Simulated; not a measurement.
**CH7BFNSi: two torsions**

Method: RKS PBE-D4/def2-SVP; program: unnamed code.

## (1) Where the work starts

SMILES `BC[SiH](N)F`, 12 atoms, charge 0, spin multiplicity 1.

Atoms are counted from 1 here; the program's logs count them from 0.

Bond lengths: B1–C2 1.549 Å, B1–H6 1.219 Å, B1–H7 1.217 Å, C2–Si3 1.892 Å, C2–H8 1.109 Å, C2–H9 1.111 Å, Si3–N4 1.722 Å, Si3–F5 1.659 Å, Si3–H10 1.496 Å, N4–H11 1.023 Å, N4–H12 1.022 Å. Angles: C2–B1–H6 120.2°, C2–B1–H7 121.2°, H6–B1–H7 118.5°, B1–C2–Si3 104.6°, B1–C2–H8 115.4°, B1–C2–H9 114.6°, Si3–C2–H8 107.6°, Si3–C2–H9 103.3°, H8–C2–H9 110.2°, C2–Si3–N4 110.2°, C2–Si3–F5 105.4°, C2–Si3–H10 113.9°, N4–Si3–F5 113.8°, N4–Si3–H10 107.9°, F5–Si3–H10 105.7°, Si3–N4–H11 120.0°, Si3–N4–H12 120.8°, H11–N4–H12 111.0°.

As a file:

```xyz
12
CH7BFNSi
B    -0.5327    1.7487    0.8575
C    -0.6531    0.2041    0.8454
Si    0.7082   -0.3715   -0.3357
N     0.2462   -1.8418   -1.1037
F     0.9393    0.8897   -1.3888
H     0.3424    2.2911    1.5110
H    -1.2707    2.4440    0.1852
H    -1.6165   -0.1956    0.4670
H    -0.3837   -0.2887    1.8041
H     2.0307   -0.5942    0.3264
H     0.9437   -2.4001   -1.6019
H    -0.6767   -1.9407   -1.5325
```

This geometry comes from a loose relaxation at PBE in a small basis, which is not shown.

## (3) Plan of the scan

First coordinate, dihedral B1–C2–Si3–N4: 9 values from −180 to 140 °, periodic. Second coordinate, dihedral H6–B1–C2–Si3: 9 values from −180 to 140 °, periodic.

Nothing else is relaxed (all other coordinates rigid). Energies count from the relaxed molecule at the same level. Points are written as (first, second).

(The set-up runs are not shown.)

## (4) Point (140°, −20°)

The input, input.yaml:

```yaml
crystal:
  periodic: [false, false, false]
  atoms:
    - { symbol: B, position_ang: [-0.54058, 1.7451, 0.837006] }
    - { symbol: C, position_ang: [-0.643492, 0.198595, 0.862952] }
    - { symbol: Si, position_ang: [1.063165, -0.373824, 1.448035] }
    - { symbol: "N", position_ang: [0.909061, -1.69414, 2.541395] }
    - { symbol: F, position_ang: [1.894449, -0.748594, 0.061078] }
    - { symbol: H, position_ang: [0.324913, 2.314305, 1.479901] }
    - { symbol: H, position_ang: [-1.288446, 2.414554, 0.149436] }
    - { symbol: H, position_ang: [-0.840782, -0.282843, -0.116796] }
    - { symbol: H, position_ang: [-1.331981, -0.206813, 1.634795] }
    - { symbol: H, position_ang: [1.864314, 0.693234, 2.123542] }
    - { symbol: H, position_ang: [1.706467, -1.982328, 3.113184] }
    - { symbol: H, position_ang: [0.310518, -2.492643, 2.31809] }
basis:
  gaussian: { orbitals: def2-SVP }
hamiltonian:
  xc: pbe
  dispersion: d4
output:
  forces: true
```

Run with:

```
$ dft run input.yaml --threads 1 --pin off --max-ram 2560MiB --backend cpu --events-out ev --progress --plain --runs-dir out
```

Q: Estimate wall time and peak memory on 1 thread of Arm Neoverse V2, shared host.

About 3.4 s, with a peak of 0.13 GiB.
